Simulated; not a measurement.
# C2H2ClSi (charge +1): shift of H6 from C3 to C2

Wanted: the energy profile along the shift of H6 from C3 to C2, from relaxed end points and a band of images. SMILES of the start: [SiH+]=C=CCl.

Method: RKS PBE0/def2-SVP.

## (1) Starting point

Bond lengths: Si1–C2 1.737 Å, C2–C3 1.343 Å, C3–Cl4 1.681 Å, Si1–H5 1.451 Å, C3–H6 1.087 Å. Angles: Si1–C2–C3 144.7°, C2–Si1–H5 168.2°, C2–C3–Cl4 128.0°, C2–C3–H6 117.4°, Cl4–C3–H6 114.6°.

As a file:

```xyz
6

Si   -0.6407    1.2524   -1.0042
C     0.3623    0.3867    0.1187
C     0.5463   -0.7864    0.7454
Cl   -0.3928   -2.1768    0.6367
H    -1.2773    2.1940   -1.9068
H     1.4021   -0.8700    1.4103
```

## (2) Relaxing end A

Contents of input.yaml:

```yaml
crystal:
  periodic: [false, false, false]
  atoms:
    - { symbol: Si, position_ang: [-0.64069, 1.25237, -1.00422] }
    - { symbol: C, position_ang: [0.36233, 0.38674, 0.11871] }
    - { symbol: C, position_ang: [0.54629, -0.78638, 0.74537] }
    - { symbol: Cl, position_ang: [-0.39277, -2.17675, 0.63667] }
    - { symbol: H, position_ang: [-1.2773, 2.19402, -1.90684] }
    - { symbol: H, position_ang: [1.40214, -0.87, 1.4103] }
total_charge: 1
basis:
  gaussian: { orbitals: def2-SVP }
hamiltonian:
  xc: pbe0
relax:
  f_tol: 0.02
  max_steps: 50
```

Started as:

```
$ dft run input.yaml --threads 1 --pin off --max-ram 2048MiB --backend cpu --events-out ev --progress --plain --runs-dir out
```

What it wrote, shortened:

```text
Warning: RAYON_NUM_THREADS=1 ignored (pool sized by the plan → 1); use --threads N
[...]
Functional definition: PBE0
[...]
785 factors; integrals over basis functions are off by at most 2.8e-4 eV
[...]
mean field -22476.36873267 eV, -825.9913158957 hartree, gradient 1.1e-5 eV, S^2 0.000000; 0 other end points of the search recorded, 0 dependent functions left out
[...]
reference -22476.36875429 eV, -825.9913166903 hartree; 22, 22 occupied and 52, 52 virtual orbitals, 785 factors
relax step   1: F+E_penalty+E_count = -22476.36873267 eV  Δ(F+E_penalty+E_count) = +0.000e0 eV  max|allowed force component| = 2.514e0 eV/Å  Δτ_max = 0.0000 Å  (29 SCF iters, accepted)
[...]
relax step   4: F+E_penalty+E_count = -22476.66587928 eV  Δ(F+E_penalty+E_count) = +1.137e-1 eV  max|allowed force component| = 1.898e0 eV/Å  Δτ_max = 0.1859 Å  (33 SCF iters, rejected (line search))
[...]
relax step   7: F+E_penalty+E_count = -22476.92492237 eV  Δ(F+E_penalty+E_count) = -1.646e-2 eV  max|allowed force component| = 1.632e-1 eV/Å  Δτ_max = 0.0464 Å  (33 SCF iters, accepted)
[...]
relax step  10: F+E_penalty+E_count = -22476.95156105 eV  Δ(F+E_penalty+E_count) = -4.396e-3 eV  max|allowed force component| = 4.541e-2 eV/Å  Δτ_max = 0.0192 Å  (33 SCF iters, accepted)
[...]
relax step  12: F+E_penalty+E_count = -22476.95396703 eV  Δ(F+E_penalty+E_count) = -3.554e-4 eV  max|allowed force component| = 2.910e-2 eV/Å  Δτ_max = 0.0126 Å  (35 SCF iters, accepted)
[...]
relax step  13: F+E_penalty+E_count = -22476.95406021 eV  Δ(F+E_penalty+E_count) = -9.318e-5 eV  max|allowed force component| = 8.949e-3 eV/Å  Δτ_max = 0.0127 Å  (26 SCF iters, accepted)
785 factors; integrals over basis functions are off by at most 7.3e-4 eV
mean field -22476.95406021 eV, -826.0128262861 hartree, gradient 2.5e-5 eV, S^2 0.000000; 1 other end points of the search recorded, 0 dependent functions left out
[...]
reference -22476.95408202 eV, -826.0128270877 hartree; 22, 22 occupied and 52, 52 virtual orbitals, 785 factors
Total energy: -22476.95408202 eV, -826.0128270877 hartree
Atom 0 at    -1.053996     0.992262    -1.205780 Å, force     0.005323    -0.001367    -0.000017 eV/Å
Atom 1 at    -0.008831     0.207715    -0.094618 Å, force    -0.007912     0.008949    -0.007539 eV/Å
Atom 2 at     0.479530    -0.760747     0.682807 Å, force     0.005934    -0.006252     0.005127 eV/Å
Atom 3 at    -0.154149    -2.296934     0.872012 Å, force    -0.003091    -0.000935     0.000430 eV/Å
Atom 4 at    -0.655191     2.397550    -1.518688 Å, force    -0.001349    -0.002171     0.002999 eV/Å
Atom 5 at     1.392637    -0.539846     1.264257 Å, force     0.001095     0.001776    -0.001000 eV/Å
Dipole moment:    -0.099297     0.850815    -0.438612 e Å
```

Wall time 23 s (1 thread of Intel Xeon 6975P-C (Granite Rapids), shared host); peak memory 0.16 GiB.

Step by step:

```csv
step,energy from step 1 (eV),largest force component (eV/Å)
1,0.0000,2.5140
2,-0.2947,0.8243
3,-0.4109,1.1007
4x,-0.2971,1.8979
5,-0.4820,0.8748
6,-0.5397,0.3522
7,-0.5562,0.1632
8,-0.5784,0.3308
9x,-0.5731,0.3703
10,-0.5828,0.0454
11,-0.5849,0.0463
12,-0.5852,0.0291
13,-0.5853,0.0089
```

Step 1 is the start. 2 steps were tried and not accepted (marked x).

After: Bond lengths: Si1–C2 1.715 Å, C2–C3 1.334 Å, C3–Cl4 1.672 Å, Si1–H5 1.494 Å, C3–H6 1.105 Å. Angles: Si1–C2–C3 158.8°, C2–Si1–H5 113.8°, C2–C3–Cl4 126.4°, C2–C3–H6 117.6°, Cl4–C3–H6 115.9°.

## (3) End point B

The second end starts from a geometry with the move made by hand.

Edit input.yaml of step 2 so:

```diff
@@ -8,3 +8,3 @@
     - { symbol: H, position_ang: [-1.2773, 2.19402, -1.90684] }
-    - { symbol: H, position_ang: [1.40214, -0.87, 1.4103] }
+    - { symbol: H, position_ang: [1.25473, 0.67662, 0.67341] }
 total_charge: 1
```

Started as:

```
$ dft run input.yaml --threads 1 --pin off --max-ram 2048MiB --backend cpu --events-out ev --progress --plain --runs-dir out
```

What it wrote, shortened:

```text
Warning: RAYON_NUM_THREADS=1 ignored (pool sized by the plan → 1); use --threads N
[...]
[... 1 set-up line as earlier in the session ...]
[...]
786 factors; integrals over basis functions are off by at most 2.6e-4 eV
[...]
mean field -22473.52347296 eV, -825.8867545301 hartree, gradient 7.5e-5 eV, S^2 0.000000; 0 other end points of the search recorded, 0 dependent functions left out
[...]
reference -22473.52349389 eV, -825.8867552990 hartree; 22, 22 occupied and 52, 52 virtual orbitals, 786 factors
relax step   1: F+E_penalty+E_count = -22473.52347296 eV  Δ(F+E_penalty+E_count) = +0.000e0 eV  max|allowed force component| = 2.169e0 eV/Å  Δτ_max = 0.0000 Å  (32 SCF iters, accepted)
[...]
relax step   4: F+E_penalty+E_count = -22475.89400014 eV  Δ(F+E_penalty+E_count) = -7.419e-1 eV  max|allowed force component| = 2.550e0 eV/Å  Δτ_max = 0.1950 Å  (40 SCF iters, accepted)
[...]
relax step   7: F+E_penalty+E_count = -22476.77112689 eV  Δ(F+E_penalty+E_count) = +2.311e-3 eV  max|allowed force component| = 1.017e0 eV/Å  Δτ_max = 0.1950 Å  (33 SCF iters, rejected (line search))
[...]
relax step  10: F+E_penalty+E_count = -22476.83004059 eV  Δ(F+E_penalty+E_count) = -3.990e-5 eV  max|allowed force component| = 1.333e-1 eV/Å  Δτ_max = 0.0013 Å  (21 SCF iters, accepted)
[...]
relax step  13: F+E_penalty+E_count = -22476.96144533 eV  Δ(F+E_penalty+E_count) = -8.633e-2 eV  max|allowed force component| = 2.965e0 eV/Å  Δτ_max = 0.1947 Å  (37 SCF iters, accepted)
[...]
relax step  14: F+E_penalty+E_count = -22477.19940525 eV  Δ(F+E_penalty+E_count) = -2.380e-1 eV  max|allowed force component| = 1.311e0 eV/Å  Δτ_max = 0.1416 Å  (31 SCF iters, accepted)
[...]
relax step  15: F+E_penalty+E_count = -22477.32336867 eV  Δ(F+E_penalty+E_count) = -1.240e-1 eV  max|allowed force component| = 1.263e0 eV/Å  Δτ_max = 0.1698 Å  (31 SCF iters, accepted)
[...]
```

## (4) More of the same log: end point B relaxed

Output, continued, shortened:

```text
786 factors; integrals over basis functions are off by at most 8.5e-4 eV
mean field -22477.56675771 eV, -826.0353425038 hartree, gradient 2.1e-5 eV, S^2 0.000000; 0 other end points of the search recorded, 0 dependent functions left out
[...]
reference -22477.56677875 eV, -826.0353432772 hartree; 22, 22 occupied and 52, 52 virtual orbitals, 786 factors
relax step  16: F+E_penalty+E_count = -22477.56675771 eV  Δ(F+E_penalty+E_count) = -2.434e-1 eV  max|allowed force component| = 1.815e0 eV/Å  Δτ_max = 0.1910 Å  (31 SCF iters, accepted)
[...]
relax step  18: F+E_penalty+E_count = -22478.08688547 eV  Δ(F+E_penalty+E_count) = -1.337e-1 eV  max|allowed force component| = 3.418e0 eV/Å  Δτ_max = 0.1959 Å  (30 SCF iters, accepted)
[...]
786 factors; integrals over basis functions are off by at most 9.2e-4 eV
[...]
mean field -22478.48810625 eV, -826.0692014381 hartree, gradient 1.3e-5 eV, S^2 0.000000; 1 other end points of the search recorded, 0 dependent functions left out
[...]
reference -22478.48812712 eV, -826.0692022053 hartree; 22, 22 occupied and 52, 52 virtual orbitals, 786 factors
Total energy: -22478.48812712 eV, -826.0692022053 hartree
Atom 0 at    -1.516299     0.391531    -1.139381 Å, force    -0.004927     0.002325    -0.003768 eV/Å
Atom 1 at     0.361801     0.752168    -0.074061 Å, force    -0.002510     0.002351    -0.004456 eV/Å
Atom 2 at    -0.315626    -0.419460    -0.034498 Å, force     0.011970     0.019374    -0.006381 eV/Å
Atom 3 at     0.051386    -1.829888     0.774094 Å, force    -0.000350    -0.008367     0.007298 eV/Å
Atom 4 at    -0.033164     1.620157    -0.683636 Å, force    -0.001894    -0.011994     0.007904 eV/Å
Atom 5 at     1.304491     1.032112     0.420582 Å, force    -0.002290    -0.003688    -0.000597 eV/Å
Dipole moment:    -0.277516     0.806673    -0.506940 e Å
```

It took 37 s on 1 thread of Intel Xeon 6975P-C (Granite Rapids), shared host; peak memory 0.16 GiB.

Step by step:

```csv
step,energy from step 1 (eV),largest force component (eV/Å)
1,0.0000,2.1695
2,-0.8369,2.3754
3,-1.6286,3.1917
4,-2.3705,2.5501
5,-2.9355,1.4885
6,-3.2500,0.6566
7x,-3.2477,1.0167
8,-3.3002,0.2228
9,-3.3065,0.1371
10,-3.3066,0.1333
11,-3.3183,0.3057
12,-3.3516,0.6796
13,-3.4380,2.9647
14,-3.6759,1.3108
15,-3.7999,1.2632
16,-4.0433,1.8146
17,-4.4297,3.0325
18,-4.5634,3.4177
19,-4.9010,1.1279
20,-4.9183,0.5263
21x,-4.8672,0.6431
22,-4.9487,0.1900
23,-4.9642,0.1096
24,-4.9643,0.0603
25,-4.9646,0.0194
```

Step 1 is the start. 2 steps were tried and not accepted (marked x).

After: Bond lengths: Si1–C2 2.189 Å, Si1–C3 1.822 Å, C2–C3 1.354 Å, C3–Cl4 1.667 Å, C2–H5 1.132 Å, C2–H6 1.101 Å. Angles: Si1–C2–C3 56.1°, Si1–C2–H5 64.2°, Si1–C2–H6 174.4°, C3–C2–H5 120.3°, C3–C2–H6 129.5°, H5–C2–H6 110.2°, C2–Si1–C3 38.1°, Si1–C3–C2 85.8°, Si1–C3–Cl4 144.7°, C2–C3–Cl4 129.5°.

Pairs that crossed the distance rule for bonds on the way: came closer Si1–C3, C2–H5; moved apart Si1–H5.

## (5) Nudged elastic band

crystal.atoms is end A as relaxed above, and neb.final_atoms is end B, turned to lie on A. With 7 inner images the band has 9 in all. The start path is listed, through a guess of the saddle.

Contents of input.yaml:

```yaml
crystal:
  periodic: [false, false, false]
  atoms:
    - { symbol: Si, position_ang: [-1.053996, 0.992262, -1.20578] }
    - { symbol: C, position_ang: [-0.008831, 0.207715, -0.094618] }
    - { symbol: C, position_ang: [0.47953, -0.760747, 0.682807] }
    - { symbol: Cl, position_ang: [-0.154149, -2.296934, 0.872012] }
    - { symbol: H, position_ang: [-0.655191, 2.39755, -1.518688] }
    - { symbol: H, position_ang: [1.392637, -0.539846, 1.264257] }
total_charge: 1
basis:
  gaussian: { orbitals: def2-SVP }
hamiltonian:
  xc: pbe0
neb:
  order_check: false
  images: 7
  f_tol: 0.05
  max_iterations: 60
  final_atoms:
    - { symbol: Si, position_ang: [-1.33584487, 0.39288652, -1.15659737] }
    - { symbol: C, position_ang: [0.4327682, 0.43725533, 0.13269104] }
    - { symbol: C, position_ang: [-0.37617299, -0.64003383, -0.0023903] }
    - { symbol: Cl, position_ang: [-0.27343965, -2.14017187, 0.71653785] }
    - { symbol: H, position_ang: [0.21596496, 1.38974936, -0.4389167] }
    - { symbol: H, position_ang: [1.33672435, 0.56031449, 0.74866547] }
  initial_path:
    images:
      - { positions_ang: [[-1.053996, 0.992262, -1.20578], [-0.008831, 0.207715, -0.094618], [0.47953, -0.760747, 0.682807], [-0.154149, -2.296934, 0.872012], [-0.655191, 2.39755, -1.518688], [1.392637, -0.539846, 1.264257]] }
      - { positions_ang: [[-0.92780352, 1.03183352, -1.12736767], [0.08499403, 0.19773865, -0.01876177], [0.47388039, -0.83132119, 0.70757362], [-0.25791437, -2.31280931, 0.80055759], [-0.76633924, 2.34168355, -1.57941352], [1.39318271, -0.42712522, 1.21740176]] }
      - { positions_ang: [[-0.80161103, 1.07140504, -1.04895534], [0.17881906, 0.18776229, 0.05709445], [0.46823078, -0.90189538, 0.73234024], [-0.36167973, -2.32868463, 0.72910318], [-0.87748749, 2.28581711, -1.64013904], [1.39372842, -0.31440443, 1.17054652]] }
      - { positions_ang: [[-0.67541855, 1.11097656, -0.97054301], [0.27264409, 0.17778594, 0.13295068], [0.46258117, -0.97246957, 0.75710685], [-0.4654451, -2.34455994, 0.65764877], [-0.98863573, 2.22995066, -1.70086457], [1.39427412, -0.20168365, 1.12369128]] }
      - { positions_ang: [[-0.54922606, 1.15054808, -0.89213068], [0.36646912, 0.16780959, 0.2088069], [0.45693156, -1.04304376, 0.78187347], [-0.56921047, -2.36043525, 0.58619436], [-1.09978398, 2.17408421, -1.76159009], [1.39481983, -0.08896286, 1.07683604]] }
      - { positions_ang: [[-0.74588076, 0.96113269, -0.95824735], [0.38304389, 0.23517102, 0.18977794], [0.24865542, -0.94229128, 0.58580753], [-0.49526776, -2.30536941, 0.61878023], [-0.77084674, 1.9780005, -1.43092174], [1.38029596, 0.07335648, 0.9947934]] }
      - { positions_ang: [[-0.94253546, 0.7717173, -1.02436403], [0.39961866, 0.30253246, 0.17074897], [0.04037928, -0.8415388, 0.38974158], [-0.42132506, -2.25030356, 0.65136611], [-0.44190951, 1.78191678, -1.10025339], [1.36577209, 0.23567581, 0.91275075]] }
      - { positions_ang: [[-1.13919016, 0.58230191, -1.0904807], [0.41619343, 0.36989389, 0.15172001], [-0.16789686, -0.74078631, 0.19367564], [-0.34738235, -2.19523772, 0.68395198], [-0.11297228, 1.58583307, -0.76958504], [1.35124822, 0.39799515, 0.83070811]] }
      - { positions_ang: [[-1.33584487, 0.39288652, -1.15659737], [0.4327682, 0.43725533, 0.13269104], [-0.37617299, -0.64003383, -0.0023903], [-0.27343965, -2.14017187, 0.71653785], [0.21596496, 1.38974936, -0.4389167], [1.33672435, 0.56031449, 0.74866547]] }
```

Started as:

```
$ dft run input.yaml --threads 1 --pin off --max-ram 2048MiB --backend cpu --events-out ev --progress --plain --runs-dir out
```

What it wrote, shortened:

```text
Warning: RAYON_NUM_THREADS=1 ignored (pool sized by the plan → 1); use --threads N
[...]
[... 1 set-up line as earlier in the session ...]
[...]
786 factors; integrals over basis functions are off by at most 2.2e-4 eV
[...]
mean field -22476.95406273 eV, -826.0128263785 hartree, gradient 5.1e-5 eV, S^2 0.000000; 0 other end points of the search recorded, 0 dependent functions left out
[...]
reference -22476.95408449 eV, -826.0128271783 hartree; 22, 22 occupied and 52, 52 virtual orbitals, 786 factors
786 factors; integrals over basis functions are off by at most 1.2e-3 eV
[...]
mean field -22478.48810225 eV, -826.0692012913 hartree, gradient 2.3e-5 eV, S^2 0.000000; 0 other end points of the search recorded, 0 dependent functions left out
[...]
reference -22478.48812299 eV, -826.0692020534 hartree; 22, 22 occupied and 52, 52 virtual orbitals, 786 factors
[...]
NEB iter  26: max|band force component| = 9.285e-2 eV/Å  barrier→ = 0.7179 eV  barrier← = 2.2519 eV  CI = image 3  Δτ_max = 0.0078 Å  (165 SCF iters)
[...]
NEB iter  27: max|band force component| = 3.554e-2 eV/Å  barrier→ = 0.7179 eV  barrier← = 2.2519 eV  CI = image 3  Δτ_max = 0.0000 Å  (362 SCF iters)
Total energy: -22476.23618206 eV, -825.9864447508 hartree
Atom 0 at    -1.068101     1.237626    -1.322229 Å, force    -0.000188     0.000099    -0.000232 eV/Å
Atom 1 at    -0.271307    -0.053456    -0.177798 Å, force     0.004815     0.000349     0.003494 eV/Å
Atom 2 at     0.112615    -1.029793     0.526117 Å, force    -0.003489    -0.004654    -0.000497 eV/Å
Atom 3 at     0.394143    -2.404223     1.325572 Å, force    -0.000276     0.002432    -0.001334 eV/Å
Atom 4 at     0.012220     2.240501    -0.954395 Å, force    -0.000792    -0.000362    -0.000452 eV/Å
Atom 5 at     0.820430     0.009344     0.602723 Å, force    -0.000069     0.002136    -0.000979 eV/Å
Dipole moment:     0.127430     0.445305    -0.097255 e Å
this run last wrote the band of iteration 27 to <dir>
```

Run time: 4.6 min. Hardware: 1 thread of Intel Xeon 6975P-C (Granite Rapids), shared host; peak memory 0.16 GiB.

## (6) What the band shows

Images 0 and 8 are the ends. Energies count from image 0; the path length is the program's own measure over all atoms.

| image | path (Å) | energy (eV) | H6–C3 (Å) | H6–C2 (Å) | band force (eV/Å) |
| --- | --- | --- | --- | --- | --- |
| 0 | 0.000 | 0.0000 | 1.10 | 2.09 | - |
| 1 | 0.659 | 0.0558 | 1.11 | 2.05 | 0.020 |
| 2 | 1.318 | 0.2141 | 1.11 | 1.91 | 0.036 |
| 3* | 1.977 | 0.7179 | 1.26 | 1.34 | 0.005 |
| 4 | 2.719 | 0.2414 | 1.91 | 1.11 | 0.001 |
| 5 | 3.460 | 0.1197 | 2.14 | 1.10 | 0.002 |
| 6 | 4.201 | 0.0885 | 2.24 | 1.09 | 0.017 |
| 7 | 4.943 | -0.4939 | 2.31 | 1.09 | 0.002 |
| 8 | 5.684 | -1.5340 | 2.22 | 1.10 | - |

The star marks the climbing image.

image, energy (eV) and a bar:
```
        0      0.000 ####################
        1      0.056 #####################
        2      0.214 #######################
        3      0.718 ##############################
        4      0.241 ########################
        5      0.120 ######################
        6      0.088 ######################
        7     -0.494 ##############
        8     -1.534
```

How the highest energy settled:

```csv
iteration,highest image above image 0 (eV),largest band force (eV/Å)
1,4.8519,15.511
3,2.5538,2.933
5,1.4992,2.652
7,0.9806,2.076
9,0.5368,1.763
11,0.6320,1.261
13,0.5778,0.634
15,0.5592,0.582
17,0.6833,0.313
19,0.7179,0.434
21,0.7163,0.152
23,0.7180,0.169
25,0.7179,0.207
27,0.7179,0.036
```

The band as a trajectory file:

```xyz
6
image=0 dE=0.0000
Si   -1.054    0.992   -1.206
C    -0.009    0.208   -0.095
C     0.480   -0.761    0.683
Cl   -0.154   -2.297    0.872
H    -0.655    2.398   -1.519
H     1.393   -0.540    1.264
6
image=1 dE=0.0558
Si   -1.189    1.013   -1.317
C    -0.205    0.108   -0.197
C     0.411   -0.736    0.621
Cl   -0.003   -2.311    0.990
H    -0.328    2.252   -1.210
H     1.313   -0.326    1.113
6
image=2 dE=0.2141
Si   -1.193    1.127   -1.369
C    -0.375   -0.002   -0.278
C     0.294   -0.778    0.554
Cl    0.225   -2.319    1.162
H    -0.079    2.101   -0.962
H     1.127   -0.128    0.892
6
image=3 dE=0.7179
Si   -1.068    1.238   -1.322
C    -0.271   -0.053   -0.178
C     0.113   -1.030    0.526
Cl    0.394   -2.404    1.326
H     0.012    2.241   -0.954
H     0.820    0.009    0.603
6
image=4 dE=0.2414
Si   -0.992    1.155   -1.228
C    -0.013   -0.061    0.016
C     0.006   -1.216    0.526
Cl    0.121   -2.629    1.218
H     0.017    2.264   -0.959
H     0.862    0.487    0.427
6
image=5 dE=0.1197
Si   -1.004    0.943   -1.135
C     0.271    0.006    0.199
C     0.086   -1.181    0.569
Cl   -0.283   -2.674    0.935
H    -0.133    2.190   -1.044
H     1.062    0.716    0.476
6
image=6 dE=0.0885
Si   -1.014    0.657   -1.030
C     0.496    0.119    0.317
C     0.001   -1.023    0.439
Cl   -0.584   -2.495    0.637
H    -0.192    1.948   -0.981
H     1.293    0.794    0.618
6
image=7 dE=-0.4939
Si   -1.097    0.475   -1.015
C     0.519    0.273    0.268
C    -0.229   -0.774    0.163
Cl   -0.547   -2.343    0.601
H    -0.022    1.564   -0.690
H     1.375    0.804    0.673
6
image=8 dE=-1.5340
Si   -1.336    0.393   -1.157
C     0.433    0.437    0.133
C    -0.376   -0.640   -0.002
Cl   -0.273   -2.140    0.717
H     0.216    1.390   -0.439
H     1.337    0.560    0.749
```

## (7) Outcome

| quantity | value |
| --- | --- |
| end A | 10 moves, 0.585 eV lower |
| end B | 22 moves, 4.965 eV lower |
| barrier forwards | 0.72 eV |
| barrier backwards | 2.25 eV |
| second end relative to first | -1.534 eV |
| highest image | 3 of 0 to 8, climbing |
| band iterations | 27 |

**Reading.** Along this path the system climbs 0.72 eV from the first end (28 kT at 300 K). Going back costs 2.25 eV, since the second end is 1.53 eV below the first. The input switches the test of curvatures off, so the top was not shown to be a first-order saddle. By distance, end A alone has Si1–H5, C3–H6 and end B alone has Si1–C3, C2–H5, C2–H6. These are electronic energies, with no zero-point or thermal terms. Tunnelling, which matters where hydrogen moves, is missing too.
